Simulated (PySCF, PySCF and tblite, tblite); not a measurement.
# C6H7NO2: a path driven as rotation about a bond, and NMR exchange, part 2 of 2

PySCF and tblite. Atoms count from 0.

## 7. Shieldings, saddle of leg 1: PBE0/pcSseg-1 in chloroform

Job settings and geometry (Å):

```
{"job": {"kind": "nmr", "xc": "PBE0", "basis": "pcSseg-1", "solvent": "chloroform", "pop": false}, "charge": 0, "multiplicity": 1}
C      2.692699     1.927139     0.468896
C      1.542538     1.068564     0.317053
C      0.585808     0.347546     0.198968
C     -0.556166    -0.497641     0.036871
N     -1.345818    -0.432472    -0.914713
C     -2.228223    -0.343762    -1.969186
C     -0.759353    -1.535194     1.131922
O     -1.648347    -2.346055     1.132924
O      0.155162    -1.455223     2.106673
H      2.551320     2.847797    -0.096713
H      3.582697     1.417719     0.099525
H      2.838117     2.171226     1.520902
H     -3.258972    -0.538956    -1.644316
H     -1.961418    -1.127174    -2.683602
H     -2.177121     0.627223    -2.488586
H     -0.012925    -2.130736     2.783383
```

The program printed:

```text
coarse grid: 14096 points
cycle   1  E = -437.1608935668  dE =  1.657e+00  |g| = 9.539e-01  |ddm| = 4.176e+00
cycle   2  E = -436.8482069885  dE =  3.127e-01  |g| = 1.627e+00  |ddm| = 2.490e+00
cycle   3  E = -437.3195141067  dE = -4.713e-01  |g| = 2.617e-01  |ddm| = 1.803e+00
cycle   4  E = -437.3315641639  dE = -1.205e-02  |g| = 9.380e-02  |ddm| = 2.679e-01
cycle   5  E = -437.3330422206  dE = -1.478e-03  |g| = 2.426e-02  |ddm| = 7.942e-02
cycle   6  E = -437.3331546494  dE = -1.124e-04  |g| = 1.063e-02  |ddm| = 2.602e-02
cycle   7  E = -437.3331803933  dE = -2.574e-05  |g| = 2.939e-03  |ddm| = 9.338e-03
cycle   8  E = -437.3331822930  dE = -1.900e-06  |g| = 4.105e-04  |ddm| = 2.666e-03
final grid: 138264 points
cycle   9  E = -437.4063366077  dE = -2.645e-05  |g| = 1.110e-02  |ddm| = 5.722e-02
cycle  10  E = -437.4063087544  dE =  2.785e-05  |g| = 1.679e-02  |ddm| = 2.702e-02
cycle  11  E = -437.4063595957  dE = -5.084e-05  |g| = 2.382e-03  |ddm| = 1.680e-02
cycle  12  E = -437.4063606714  dE = -1.076e-06  |g| = 4.623e-04  |ddm| = 1.907e-03
cycle  13  E = -437.4063607089  dE = -3.751e-08  |g| = 1.267e-04  |ddm| = 4.346e-04
cycle  14  E = -437.4063607112  dE = -2.350e-09  |g| = 7.477e-05  |ddm| = 1.377e-04
cycle  15  E = -437.4063607124  dE = -1.189e-09  |g| = 1.504e-05  |ddm| = 6.691e-05
cycle  16  E = -437.4063607125  dE = -5.593e-11  |g| = 3.474e-06  |ddm| = 1.546e-05
converged SCF energy = -437.4063607125

GIAO shielding tensors (ppm)
atom      isotropic    diamagn.    paramagn.     s11        s22        s33       span
  0 C      182.849     253.722     -70.872    175.405    175.646    197.498     22.093
  1 C       99.905     266.593    -166.688     24.768     27.436    247.511    222.744
  2 C      103.240     258.384    -155.144     15.857     23.306    270.558    254.702
  3 C       65.584     253.095    -187.511      5.318     82.991    108.442    103.124
  4 N     -269.712     334.836    -604.548  -1042.469   -136.711    370.044   1412.513
  5 C      144.486     245.079    -100.593    137.314    138.589    157.556     20.242
  6 C       28.403     250.815    -222.412    -57.799     70.461     72.547    130.346
  7 O      -59.585     400.849    -460.434   -274.800   -207.319    303.364    578.165
  8 O      122.562     392.848    -270.286    -49.403    172.822    244.267    293.671
  9 H       29.427      28.440       0.987     24.202     27.685     36.393     12.191
 10 H       29.401      28.205       1.197     24.501     27.415     36.289     11.788
 11 H       29.448      28.132       1.317     24.233     27.671     36.441     12.207
 12 H       25.924      26.994      -1.070     21.461     25.606     30.704      9.243
 13 H       25.996      27.370      -1.374     23.702     24.684     29.603      5.901
 14 H       25.907      28.802      -2.895     21.319     26.173     30.230      8.911
 15 H       24.320      28.451      -4.130     20.708     21.285     30.969     10.261
```

It took 19 s on 1 thread of Intel Xeon 6975P-C, shared host; peak memory 0.95 GiB.

Key values: HOMO -6.18 eV, LUMO -1.78 eV; dipole 2.81 D.

## 8. Shieldings, end: PBE0/pcSseg-1 in chloroform

Job settings and geometry (Å):

```
{"job": {"kind": "nmr", "xc": "PBE0", "basis": "pcSseg-1", "solvent": "chloroform", "pop": false}, "charge": 0, "multiplicity": 1}
C      2.338704     1.849438     0.133942
C      1.233597     0.923800     0.143834
C      0.317589     0.142013     0.175995
C     -0.775050    -0.767693     0.180999
N     -1.681646    -0.883713    -0.699437
C     -1.714918    -0.069622    -1.863317
C     -0.858913    -1.688206     1.363400
O     -1.688758    -2.539050     1.524727
O      0.121207    -1.453246     2.249889
H      2.342397     2.426207    -0.790764
H      3.277761     1.302877     0.218219
H      2.253306     2.531664     0.979581
H     -2.677945     0.444071    -1.877938
H     -1.691377    -0.733099    -2.729779
H     -0.900160     0.661803    -1.931195
H      0.040100    -2.061535     3.001613
```

The program printed:

```text
coarse grid: 14096 points
cycle   1  E = -437.2032738266  dE =  1.586e+00  |g| = 9.509e-01  |ddm| = 4.160e+00
cycle   2  E = -436.8926105506  dE =  3.107e-01  |g| = 1.620e+00  |ddm| = 2.443e+00
cycle   3  E = -437.3609580380  dE = -4.683e-01  |g| = 2.619e-01  |ddm| = 1.712e+00
cycle   4  E = -437.3726688719  dE = -1.171e-02  |g| = 9.849e-02  |ddm| = 2.576e-01
cycle   5  E = -437.3743262045  dE = -1.657e-03  |g| = 2.398e-02  |ddm| = 8.282e-02
cycle   6  E = -437.3744307016  dE = -1.045e-04  |g| = 1.159e-02  |ddm| = 2.544e-02
cycle   7  E = -437.3744615903  dE = -3.089e-05  |g| = 2.861e-03  |ddm| = 9.992e-03
cycle   8  E = -437.3744633446  dE = -1.754e-06  |g| = 4.307e-04  |ddm| = 2.492e-03
final grid: 138264 points
cycle   9  E = -437.4476666424  dE = -2.530e-05  |g| = 1.170e-02  |ddm| = 6.634e-02
cycle  10  E = -437.4476336930  dE =  3.295e-05  |g| = 1.800e-02  |ddm| = 2.698e-02
cycle  11  E = -437.4476920333  dE = -5.834e-05  |g| = 2.517e-03  |ddm| = 1.698e-02
cycle  12  E = -437.4476932419  dE = -1.209e-06  |g| = 4.614e-04  |ddm| = 1.947e-03
cycle  13  E = -437.4476932780  dE = -3.614e-08  |g| = 1.363e-04  |ddm| = 4.123e-04
cycle  14  E = -437.4476932808  dE = -2.782e-09  |g| = 7.808e-05  |ddm| = 1.593e-04
cycle  15  E = -437.4476932821  dE = -1.312e-09  |g| = 1.706e-05  |ddm| = 6.741e-05
cycle  16  E = -437.4476932822  dE = -6.730e-11  |g| = 3.862e-06  |ddm| = 1.706e-05
converged SCF energy = -437.4476932822

GIAO shielding tensors (ppm)
atom      isotropic    diamagn.    paramagn.     s11        s22        s33       span
  0 C      181.916     253.978     -72.062    174.327    174.991    196.430     22.103
  1 C       74.963     266.235    -191.271      1.685     17.316    205.889    204.204
  2 C      110.198     259.290    -149.092     25.586     29.984    275.024    249.439
  3 C       39.801     252.536    -212.735    -62.344     78.356    103.391    165.734
  4 N     -171.371     328.039    -499.410   -615.692   -178.813    280.391    896.083
  5 C      138.341     249.254    -110.913    114.716    131.205    169.103     54.386
  6 C       20.234     248.116    -227.881    -73.614     61.648     72.669    146.284
  7 O      -65.416     398.269    -463.685   -282.019   -221.499    307.270    589.288
  8 O      116.049     392.897    -276.848    -43.769    159.950    231.965    275.734
  9 H       29.258      28.566       0.691     24.002     27.648     36.123     12.121
 10 H       29.199      28.194       1.005     24.217     27.309     36.071     11.853
 11 H       29.190      28.204       0.985     24.247     27.274     36.047     11.800
 12 H       27.460      28.419      -0.959     24.602     25.709     32.069      7.467
 13 H       27.467      28.444      -0.977     24.612     25.703     32.086      7.475
 14 H       27.594      31.673      -4.079     23.752     28.984     30.045      6.294
 15 H       24.364      28.125      -3.762     20.248     21.193     31.649     11.401
```

Wall time 20 s (1 thread of Intel Xeon 6975P-C, shared host); peak memory 0.88 GiB.

This run: HOMO -7.63 eV, LUMO -1.99 eV; dipole 5.48 D.

## 9. Kinetics and line shapes

Job settings and geometry (Å):

```
{"job": {"smiles": "CC#C/C(=N/C)C(=O)O", "charge": 0, "mult": 1, "motion": "rotation", "what": "imine", "atoms": [3, 4], "drives": [{"terms": [["t", [2, 3, 4, 5], 0.5], ["t", [6, 3, 4, 5], 0.5]], "by": 180, "n": 12}], "study": "path", "level": {"kind": "nmr", "xc": "PBE0", "basis": "pcSseg-1", "solvent": "chloroform"}, "fields": [90, 270, 700], "first": 2, "seed": 993, "kind": "path"}, "charge": 0, "multiplicity": 1}
C      2.930883     1.806689     0.611274
C      1.722682     1.089792     0.289766
C      0.708457     0.503921     0.012045
C     -0.469453    -0.228891    -0.275796
N     -1.149002     0.050369    -1.307473
C     -2.344364    -0.618405    -1.690381
C     -0.780747    -1.304556     0.741539
O     -1.275062    -2.376278     0.499312
O     -0.451681    -0.925242     1.981454
H      3.020796     2.690994    -0.018428
H      3.795132     1.163482     0.446246
H      2.913498     2.111105     1.657404
H     -2.742044    -1.332482    -0.964489
H     -2.133097    -1.144639    -2.623751
H     -3.088222     0.149450    -1.912490
H     -0.665374    -1.626364     2.618731
```

The program printed:

```text
stationary points (kcal/mol above the start)
  n  kind          group   xTB      DFT    lowest mode
  0  minimum      C1       0.00     0.00     -12.8
  1  saddle       C1      19.48    22.04    -396.0
  2  minimum      C1       0.12    -4.26     -16.9

GFN2-xTB energies: T/K, barrier G, reaction G (kcal/mol), k forward, k back (1/s)
 150.00    18.16     0.04   1.09e-14   1.24e-14
 200.00    18.16     0.00      6e-08   6.04e-08
 250.00    18.17    -0.04   0.000684   0.000638
 298.15    18.19    -0.07       0.29      0.257
 350.00    18.22    -0.11       30.6         26
 400.00    18.26    -0.15        875        723
 500.00    18.38    -0.23   9.62e+04   7.62e+04

PBE0/pcSseg-1 + D3(BJ), IEF-PCM chloroform energies: T/K, barrier G, reaction G (kcal/mol), k forward, k back (1/s)
 150.00    20.72    -4.34   2.04e-18   9.69e-25
 200.00    20.72    -4.38   9.62e-11   1.59e-15
 250.00    20.73    -4.41   3.97e-06   5.49e-10
 298.15    20.75    -4.45    0.00386   2.11e-06
 350.00    20.78    -4.49      0.773    0.00121
 400.00    20.82    -4.53         35      0.117
 500.00    20.94    -4.61   7.33e+03       70.7
```

Barriers by level (kcal/mol; entropies in cal/(mol K)). Zero-point and thermal terms come from xTB in every row. ΔG‡ leaves symmetry out; the rate counts one path; effective ΔG‡, where given, is the barrier that would give that rate by Eyring's equation alone:

```tsv
level	ΔE‡	with zero-point	ΔH‡	ΔS‡	ΔG‡ (298 K)	ΔE of reaction	k at 298 K (1/s)	effective ΔG‡
GFN2-xTB	19.48	18.21	18.18	0.0	18.19	0.12	0.29	18.19
PBE0/pcSseg-1 + D3(BJ), IEF-PCM chloroform	22.04	20.76	20.73	0.0	20.75	-4.26	0.0039	20.75
```

Sites that the driver pairs across this motion, and where their lines would merge (no couplings; faster rotations or exchange between molecules can average them sooner):

```tsv
nucleus	sites: shielding (ppm)	proton frequency (MHz)	spread (Hz)	coalescence (K)	lines at 298 K
¹⁷O	O7: -96.3; O7 (end): -65.4	700	2930	not given	–
¹³C	C1: 86.3; C1 (end): 75.0	700	2004	not given	–
¹³C	C2: 102.5; C2 (end): 110.2	700	1353	not given	–
¹⁵N	N4: -155.3; N4 (end): -171.4	700	1141	not given	–
¹³C	C6: 22.4; C6 (end): 20.2	700	386	not given	–
¹³C	C5: 140.4; C5 (end): 138.3	700	370	not given	–
¹⁷O	O8: 113.2; O8 (end): 116.0	700	271	not given	–
¹³C	C3: 41.2; C3 (end): 39.8	700	248	not given	–
```

A dash: the driver gave no coalescence for this row (it judged the minor form too scarce).

Rows that set an atom against itself at the end compare its shielding in the two forms.

Lines of quadrupolar nuclei are broad, so their coalescence could hardly be seen.

## 10. Outcome

The summary covers parts 1 to 2.

| quantity | value |
| --- | --- |
| barrier (PBE0/pcSseg-1 + D3(BJ), IEF-PCM chloroform) | ΔE‡ 22.0, ΔG‡(298 K) 20.8 kcal/mol |
| barrier (GFN2-xTB) | ΔE‡ 19.5 kcal/mol |
| rate at 298 K | 0.0039 s⁻¹ |
| end of the path | -4.3 kcal/mol from the start |
| stages that failed or stayed incomplete | 1 |

In words: The saddle has a nearly straight angle, C3–N4–C5 (179°), which it lacks at the start: the motion passes through an in-plane inversion or a T-shaped form rather than a plain rotation or pyramidal inversion. DFT puts the top 22.0 kcal/mol above the start (xTB: 19.5); the rate from the DFT barrier is 0.0039 s⁻¹ at 298 K. An error of 1.4 kcal/mol changes that rate tenfold. A minimum keeps an imaginary mode.
